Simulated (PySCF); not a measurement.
# SnC⁺ (quartet): the SCF solver's settings

The same problem is solved with other solver options, one edit a run.

Program: PySCF 2.14.0. Level of theory: method and basis as typed in the scripts. These are calculated values, not measurements.

3 further runs of the same task are left out: 2 for a known fault of the program, 1 that didn't finish.

## 1. Starting geometry

SnC⁺ (quartet): 2 atoms, charge 1, spin multiplicity 4.

Bond lengths: Sn1–C2 1.944 Å.

## 2. The run that the others are compared with

Input file input.py:

```python
from pyscf import gto, scf, mp

mol = gto.M(
    atom='Sn 0 0 0; C 0 0 1.944',
    basis='x2c-svpall',
    charge=1,
    spin=3,
    verbose=4,
)
mf = scf.UHF(mol)
mf = mf.sfx2c1e()
mf.kernel()
mp.MP2(mf, frozen=19).kernel()
mf.dip_moment()
print('orbital energies (hartree):', [e[max(0, n-3):n+3].round(4) for e, n in zip(mf.mo_energy, mol.nelec)])
```

Launch:

```sh
OMP_NUM_THREADS=1 python input.py
```

The log of this run is left out.

It gives: E(SCF) = -6210.672480 Eh, 13 cycles, E(MP2) − E(SCF) = -0.11625 Eh, ⟨S²⟩ = 3.755.

The bond length is a typed value, not an optimised one. The dipole of an ion depends on the origin. The quartet is typed in the script; nothing here shows that it is the ground state.

## 3. Damping 0.8

Run 1 changes damping: none → 0.8.

Changes to input.py since step 2:

```diff
@@ -11,2 +11,4 @@
 mf = mf.sfx2c1e()
+mf.damp = 0.8
+mf.diis_start_cycle = 8
 mf.kernel()
```

Launch:

```sh
OMP_NUM_THREADS=1 python input.py
```

Standard output:

```text
PySCF version 2.14.0

[INPUT] verbose = 4
[INPUT] num. atoms = 2
[INPUT] num. electrons = 55
[INPUT] charge = 1
[INPUT] spin (= nelec alpha-beta = 2S) = 3
[INPUT] symmetry False subgroup None
[INPUT] Mole.unit = angstrom
[INPUT] Symbol           X                Y                Z      unit          X                Y                Z       unit  Magmom
[INPUT]  1 Sn     0.000000000000   0.000000000000   0.000000000000 AA    0.000000000000   0.000000000000   0.000000000000 Bohr   0.0
[INPUT]  2 C      0.000000000000   0.000000000000   1.944000000000 AA    0.000000000000   0.000000000000   3.673627586154 Bohr   0.0

nuclear repulsion = 81.6631498333333
number of shells = 6
number of NR pGTOs = 129
number of NR cGTOs = 50
basis = x2c-svpall
ecp = {}

******** <class 'pyscf.x2c.sfx2c1e.sfX2C1eUHF'> ********
method = sfX2C1eUHF
initial guess = minao
damping factor = 0.8
level_shift factor = 0
DIIS = <class 'pyscf.scf.diis.CDIIS'>
diis_start_cycle = 8
diis_space = 8
diis_damp = 0
SCF conv_tol = 1e-09
SCF conv_tol_grad = None
SCF max_cycles = 50
direct_scf = True
direct_scf_tol = 1e-13
number electrons alpha = 29  beta = 26

******** <class 'pyscf.x2c.sfx2c1e.SpinFreeX2CHelper'> ********
approx = 1e
xuncontract = 1
Set gradient conv threshold to 3.16228e-05
init E= -6210.65931476162
[... the frontier-level lines of each cycle are left out ...]

cycle= 1 E= -6210.53923714051  delta_E= 0.12  |g|= 0.292  |ddm|= 1.27
cycle= 2 E= -6210.59465652536  delta_E= -0.0554  |g|= 0.193  |ddm|= 0.21
cycle= 3 E= -6210.61615439824  delta_E= -0.0215  |g|= 0.143  |ddm|= 0.126
cycle= 4 E= -6210.62764841227  delta_E= -0.0115  |g|= 0.115  |ddm|= 0.0942
cycle= 5 E= -6210.63508266468  delta_E= -0.00743  |g|= 0.0959  |ddm|= 0.0764
cycle= 6 E= -6210.64045400321  delta_E= -0.00537  |g|= 0.0829  |ddm|= 0.0642
cycle= 7 E= -6210.64460510175  delta_E= -0.00415  |g|= 0.0734  |ddm|= 0.055
cycle= 8 E= -6210.65739306531  delta_E= -0.0128  |g|= 0.0472  |ddm|= 0.225
cycle= 9 E= -6210.6636984174  delta_E= -0.00631  |g|= 0.0356  |ddm|= 0.126
cycle= 10 E= -6210.67026641718  delta_E= -0.00657  |g|= 0.0201  |ddm|= 0.187
cycle= 11 E= -6210.67221448345  delta_E= -0.00195  |g|= 0.00857  |ddm|= 0.122
cycle= 12 E= -6210.67246335528  delta_E= -0.000249  |g|= 0.00212  |ddm|= 0.045
cycle= 13 E= -6210.67247907416  delta_E= -1.57e-05  |g|= 0.000561  |ddm|= 0.0146
cycle= 14 E= -6210.67247969565  delta_E= -6.21e-07  |g|= 0.000206  |ddm|= 0.00246
cycle= 15 E= -6210.67247982001  delta_E= -1.24e-07  |g|= 9.43e-05  |ddm|= 0.00108
cycle= 16 E= -6210.67247984511  delta_E= -2.51e-08  |g|= 2.86e-05  |ddm|= 0.000494
cycle= 17 E= -6210.67247984711  delta_E= -2e-09  |g|= 7.37e-06  |ddm|= 0.00015
cycle= 18 E= -6210.67247984724  delta_E= -1.27e-10  |g|= 2.38e-06  |ddm|= 3.45e-05
Extra cycle  E= -6210.67247984725  delta_E= -1.09e-11  |g|= 1.39e-06  |ddm|= 5.71e-06
converged SCF energy = -6210.67247984725  <S^2> = 3.7546239  2S+1 = 4.0023113

******** <class 'pyscf.mp.ump2.UMP2'> ********
nocc = (np.int64(10), np.int64(7)), nmo = (31, 31)
frozen orbitals 19
E(UMP2) = -6210.78873312645  E_corr = -0.116253279203313
E(SCS-UMP2) = -6210.78182123995  E_corr = -0.109341392703627
E_corr(same-spin) = -0.0348029334696329
E_corr(oppo-spin) = -0.0814503457336801
Dipole moment(X, Y, Z, Debye): -0.00000,  0.00000,  0.56821
orbital energies (hartree): [array([-0.6649, -0.6649, -0.6156, -0.2075, -0.2075, -0.0641]), array([-1.5993, -0.9212, -0.6406, -0.2401, -0.2401, -0.1491])]
```

Wall time 2.5 s (1 thread of Arm Neoverse N1, shared host).

Result: E(SCF) = -6210.672480 Eh (no change), 18 cycles, E(MP2) − E(SCF) = -0.11625 Eh, ⟨S²⟩ = 3.755.

The script also starts DIIS later, which adds to the count of cycles.

## 4. Smearing width 0.2 hartree

Run 2 changes smearing width: none → 0.2 hartree; step after the SCF: mp2 → none.

Changes to input.py since step 2:

```diff
@@ -1,2 +1,2 @@
-from pyscf import gto, scf, mp
+from pyscf import gto, scf
 
@@ -11,4 +11,4 @@
 mf = mf.sfx2c1e()
+mf = scf.addons.smearing_(mf, sigma=0.2, method='fermi')
 mf.kernel()
-mp.MP2(mf, frozen=19).kernel()
 mf.dip_moment()
```

Launch:

```sh
OMP_NUM_THREADS=1 python input.py
```

Standard output:

```text
PySCF version 2.14.0

[INPUT] verbose = 4
[INPUT] num. atoms = 2
[INPUT] num. electrons = 55
[INPUT] charge = 1
[INPUT] spin (= nelec alpha-beta = 2S) = 3
[INPUT] symmetry False subgroup None
[INPUT] Mole.unit = angstrom
[INPUT] Symbol           X                Y                Z      unit          X                Y                Z       unit  Magmom
[INPUT]  1 Sn     0.000000000000   0.000000000000   0.000000000000 AA    0.000000000000   0.000000000000   0.000000000000 Bohr   0.0
[INPUT]  2 C      0.000000000000   0.000000000000   1.944000000000 AA    0.000000000000   0.000000000000   3.673627586154 Bohr   0.0

nuclear repulsion = 81.6631498333333
number of shells = 6
number of NR pGTOs = 129
number of NR cGTOs = 50
basis = x2c-svpall
ecp = {}

******** <class 'pyscf.scf.smearing.SmearingsfX2C1eUHF'> ********
method = SmearingsfX2C1eUHF
initial guess = minao
damping factor = 0
level_shift factor = 0
DIIS = <class 'pyscf.scf.diis.CDIIS'>
diis_start_cycle = 1
diis_space = 8
diis_damp = 0
SCF conv_tol = 1e-09
SCF conv_tol_grad = None
SCF max_cycles = 50
direct_scf = True
direct_scf_tol = 1e-13
number electrons alpha = 29  beta = 26

******** <class 'pyscf.x2c.sfx2c1e.SpinFreeX2CHelper'> ********
approx = 1e
xuncontract = 1
Set gradient conv threshold to 3.16228e-05
init E= -6210.65931476162
    sigma = 0.2  Optimized mu = -0.269452906123  entropy = 10.9612877187
    Total E(T) = -6209.34443254551  Free energy = -6211.53669008924  E0 = -6210.44056131738
cycle= 1 E= -6209.34443254551  delta_E= 1.31  |g|= 0.528  |ddm|= 2.21
    sigma = 0.2  Optimized mu = -0.616833243119  entropy = 10.2969814244
    Total E(T) = -6209.4596543443  Free energy = -6211.51905062918  E0 = -6210.48935248674
cycle= 2 E= -6209.4596543443  delta_E= -0.115  |g|= 0.699  |ddm|= 1.18
    sigma = 0.2  Optimized mu = -0.548819656023  entropy = 10.9088455829
    Total E(T) = -6209.43473691364  Free energy = -6211.61650603022  E0 = -6210.52562147193
cycle= 3 E= -6209.43473691364  delta_E= 0.0249  |g|= 0.134  |ddm|= 0.564
    sigma = 0.2  Optimized mu = -0.542513564428  entropy = 10.9000501608
    Total E(T) = -6209.44100880875  Free energy = -6211.62101884092  E0 = -6210.53101382483
cycle= 4 E= -6209.44100880875  delta_E= -0.00627  |g|= 0.0128  |ddm|= 0.102
    sigma = 0.2  Optimized mu = -0.541525790861  entropy = 10.9126938633
    Total E(T) = -6209.4385809586  Free energy = -6211.62111973126  E0 = -6210.52985034493
cycle= 5 E= -6209.4385809586  delta_E= 0.00243  |g|= 0.00295  |ddm|= 0.0179
    sigma = 0.2  Optimized mu = -0.541905682984  entropy = 10.9113154774
    Total E(T) = -6209.43886777516  Free energy = -6211.62113087065  E0 = -6210.5299993229
cycle= 6 E= -6209.43886777516  delta_E= -0.000287  |g|= 0.000723  |ddm|= 0.00605
    sigma = 0.2  Optimized mu = -0.541845320719  entropy = 10.9114384466
    Total E(T) = -6209.43884380152  Free energy = -6211.62113149083  E0 = -6210.52998764617
cycle= 7 E= -6209.43884380152  delta_E= 2.4e-05  |g|= 0.000332  |ddm|= 0.00107
    sigma = 0.2  Optimized mu = -0.541853698171  entropy = 10.9110800174
    Total E(T) = -6209.43891555485  Free energy = -6211.62113155834  E0 = -6210.5300235566
cycle= 8 E= -6209.43891555485  delta_E= -7.18e-05  |g|= 3.91e-05  |ddm|= 0.000361
    sigma = 0.2  Optimized mu = -0.541856022328  entropy = 10.9110351019
    Total E(T) = -6209.43892453975  Free energy = -6211.62113156014  E0 = -6210.53002804994
cycle= 9 E= -6209.43892453975  delta_E= -8.98e-06  |g|= 4.32e-06  |ddm|= 7.47e-05
    sigma = 0.2  Optimized mu = -0.5418558692  entropy = 10.911026053
    Total E(T) = -6209.43892634956  Free energy = -6211.62113156016  E0 = -6210.53002895486
cycle= 10 E= -6209.43892634956  delta_E= -1.81e-06  |g|= 7.14e-07  |ddm|= 1.12e-05
    sigma = 0.2  Optimized mu = -0.541855973563  entropy = 10.9110252699
    Total E(T) = -6209.43892650618  Free energy = -6211.62113156017  E0 = -6210.53002903317
cycle= 11 E= -6209.43892650618  delta_E= -1.57e-07  |g|= 1.01e-07  |ddm|= 1.38e-06
    sigma = 0.2  Optimized mu = -0.54185597545  entropy = 10.9110252883
    Total E(T) = -6209.43892650251  Free energy = -6211.62113156017  E0 = -6210.53002903134
cycle= 12 E= -6209.43892650251  delta_E= 3.67e-09  |g|= 5e-08  |ddm|= 8.84e-08
    sigma = 0.2  Optimized mu = -0.541855976614  entropy = 10.9110253195
    Total E(T) = -6209.43892649627  Free energy = -6211.62113156017  E0 = -6210.53002902822
cycle= 13 E= -6209.43892649627  delta_E= 6.24e-09  |g|= 1.54e-08  |ddm|= 1.03e-07
    sigma = 0.2  Optimized mu = -0.541855976207  entropy = 10.9110253293
    Total E(T) = -6209.4389264943  Free energy = -6211.62113156016  E0 = -6210.53002902723
cycle= 14 E= -6209.4389264943  delta_E= 1.97e-09  |g|= 7.73e-09  |ddm|= 7.73e-09
    sigma = 0.2  Optimized mu = -0.541855976244  entropy = 10.9110253316
    Total E(T) = -6209.43892649385  Free energy = -6211.62113156017  E0 = -6210.53002902701
cycle= 15 E= -6209.43892649385  delta_E= 4.49e-10  |g|= 5.86e-09  |ddm|= 2.53e-09
    sigma = 0.2  Optimized mu = -0.541855976419  entropy = 10.9110253382
    Total E(T) = -6209.43892649253  Free energy = -6211.62113156017  E0 = -6210.53002902635
Extra cycle  E= -6209.43892649253  delta_E= 1.32e-09  |g|= 5.68e-09  |ddm|= 6.04e-09
converged SCF energy = -6209.43892649253  <S^2> = -4.9737992e-14  2S+1 = 1
Dipole moment(X, Y, Z, Debye): -0.00000,  0.00000,  2.35962
orbital energies (hartree): [array([-0.4595, -0.4595, -0.4549, -0.2405, -0.2405, -0.0998]), array([-1.6743, -1.1111, -0.6765, -0.4595, -0.4595, -0.4549])]
```

It took 2.3 s on 1 thread of Arm Neoverse N1, shared host.

The smearing width (0.2 hartree) was meant as a poor choice, so the numbers below may not describe SnC⁺ (quartet) as the base run means it. This run: E(SCF) = -6209.438926 Eh, 15 cycles, ⟨S²⟩ = 0.000.

Smearing with one chemical potential does not keep the typed spin. The energy is that at the smeared occupations, without the entropy term. Smearing with one chemical potential need not keep the typed spin, and ⟨S²⟩ has no meaning at fractional occupations. Both spins end with the same levels: the smearing has lost the typed open shell.

## 5. Damping 0.5

Run 3 changes damping: none → 0.5.

Changes to input.py since step 2:

```diff
@@ -11,2 +11,4 @@
 mf = mf.sfx2c1e()
+mf.damp = 0.5
+mf.diis_start_cycle = 8
 mf.kernel()
```

Launch:

```sh
OMP_NUM_THREADS=1 python input.py
```

Standard output:

```text
PySCF version 2.14.0

[INPUT] verbose = 4
[INPUT] num. atoms = 2
[INPUT] num. electrons = 55
[INPUT] charge = 1
[INPUT] spin (= nelec alpha-beta = 2S) = 3
[INPUT] symmetry False subgroup None
[INPUT] Mole.unit = angstrom
[INPUT] Symbol           X                Y                Z      unit          X                Y                Z       unit  Magmom
[INPUT]  1 Sn     0.000000000000   0.000000000000   0.000000000000 AA    0.000000000000   0.000000000000   0.000000000000 Bohr   0.0
[INPUT]  2 C      0.000000000000   0.000000000000   1.944000000000 AA    0.000000000000   0.000000000000   3.673627586154 Bohr   0.0

nuclear repulsion = 81.6631498333333
number of shells = 6
number of NR pGTOs = 129
number of NR cGTOs = 50
basis = x2c-svpall
ecp = {}

******** <class 'pyscf.x2c.sfx2c1e.sfX2C1eUHF'> ********
method = sfX2C1eUHF
initial guess = minao
damping factor = 0.5
level_shift factor = 0
DIIS = <class 'pyscf.scf.diis.CDIIS'>
diis_start_cycle = 8
diis_space = 8
diis_damp = 0
SCF conv_tol = 1e-09
SCF conv_tol_grad = None
SCF max_cycles = 50
direct_scf = True
direct_scf_tol = 1e-13
number electrons alpha = 29  beta = 26

******** <class 'pyscf.x2c.sfx2c1e.SpinFreeX2CHelper'> ********
approx = 1e
xuncontract = 1
Set gradient conv threshold to 3.16228e-05
init E= -6210.65931476162
[... the frontier-level lines of each cycle are left out ...]

cycle= 1 E= -6210.53923714051  delta_E= 0.12  |g|= 0.292  |ddm|= 1.27
cycle= 2 E= -6210.62545255069  delta_E= -0.0862  |g|= 0.111  |ddm|= 0.437
cycle= 3 E= -6210.64034144329  delta_E= -0.0149  |g|= 0.0764  |ddm|= 0.201
cycle= 4 E= -6210.6487229356  delta_E= -0.00838  |g|= 0.0603  |ddm|= 0.126
cycle= 5 E= -6210.65440713866  delta_E= -0.00568  |g|= 0.0509  |ddm|= 0.0913
cycle= 6 E= -6210.65858549427  delta_E= -0.00418  |g|= 0.0443  |ddm|= 0.0722
cycle= 7 E= -6210.66176615166  delta_E= -0.00318  |g|= 0.0391  |ddm|= 0.0603
cycle= 8 E= -6210.6663090038  delta_E= -0.00454  |g|= 0.0305  |ddm|= 0.102
cycle= 9 E= -6210.66897458659  delta_E= -0.00267  |g|= 0.0237  |ddm|= 0.0767
cycle= 10 E= -6210.67241506359  delta_E= -0.00344  |g|= 0.00598  |ddm|= 0.212
cycle= 11 E= -6210.67242915079  delta_E= -1.41e-05  |g|= 0.00368  |ddm|= 0.0258
cycle= 12 E= -6210.67247799872  delta_E= -4.88e-05  |g|= 0.000717  |ddm|= 0.0206
cycle= 13 E= -6210.67247965278  delta_E= -1.65e-06  |g|= 0.000255  |ddm|= 0.00527
cycle= 14 E= -6210.67247979843  delta_E= -1.46e-07  |g|= 0.00013  |ddm|= 0.000757
cycle= 15 E= -6210.67247984347  delta_E= -4.5e-08  |g|= 3.51e-05  |ddm|= 0.000643
cycle= 16 E= -6210.67247984713  delta_E= -3.66e-09  |g|= 7.73e-06  |ddm|= 0.000218
cycle= 17 E= -6210.67247984725  delta_E= -1.17e-10  |g|= 1.57e-06  |ddm|= 3.3e-05
Extra cycle  E= -6210.67247984726  delta_E= -1.55e-11  |g|= 8.3e-07  |ddm|= 3.32e-06
converged SCF energy = -6210.67247984726  <S^2> = 3.7546238  2S+1 = 4.0023112

******** <class 'pyscf.mp.ump2.UMP2'> ********
nocc = (np.int64(10), np.int64(7)), nmo = (31, 31)
frozen orbitals 19
E(UMP2) = -6210.78873335356  E_corr = -0.11625350629566
E(SCS-UMP2) = -6210.78182145176  E_corr = -0.109341604501073
E_corr(same-spin) = -0.0348030035235213
E_corr(oppo-spin) = -0.0814505027721385
Dipole moment(X, Y, Z, Debye): -0.00000,  0.00000,  0.56820
orbital energies (hartree): [array([-0.6649, -0.6649, -0.6156, -0.2075, -0.2075, -0.0641]), array([-1.5993, -0.9212, -0.6406, -0.2401, -0.2401, -0.1491])]
```

Run time: 2.5 s. Hardware: 1 thread of Arm Neoverse N1, shared host.

This run: E(SCF) = -6210.672480 Eh (no change), 17 cycles, E(MP2) − E(SCF) = -0.11625 Eh, ⟨S²⟩ = 3.755.

The script also starts DIIS later, which adds to the count of cycles.

## 6. All runs together

```
                                     run  E(SCF) (hartree)  from base (eV)  cycles  gap, α spin (eV)                           after the SCF
                                    base      -6210.672480               0      13             11.10  MP2 correlation -3.163 eV, core frozen
                             damping 0.8      -6210.672480          0.0000      18             11.10  MP2 correlation -3.163 eV, core frozen
smearing width 0.2 hartree (poor choice)      -6209.438926  not comparable      15               n/a                                     n/a
                             damping 0.5      -6210.672480          0.0000      17             11.10  MP2 correlation -3.163 eV, core frozen
```

Wall time on 1 thread of Arm Neoverse N1, shared host, start-up included: base 2.6 s; damping 0.8 2.5 s; smearing width 0.2 hartree (poor choice) 2.3 s; damping 0.5 2.5 s.

Distance from each run's final energy (log10 hartree) by cycle:

```
                                     run  cycle 1  cycle 2  cycle 3  cycle 5  cycle 8  cycle 12
                                    base     -0.9     -1.3     -1.6     -2.2     -5.4      -9.5
                             damping 0.8     -0.9     -1.1     -1.2     -1.4     -1.8      -4.8
smearing width 0.2 hartree (poor choice)     -1.0     -1.7     -2.4     -3.5     -5.0      -8.0
                             damping 0.5     -0.9     -1.3     -1.5     -1.7     -2.2      -5.7
```

What this shows: With damping 0.8 or damping 0.5 the SCF ends at the base energy. The base needs 13 cycles and the run with damping 0.8 needs 18. Rows marked «poor choice» come from settings spoiled on purpose.
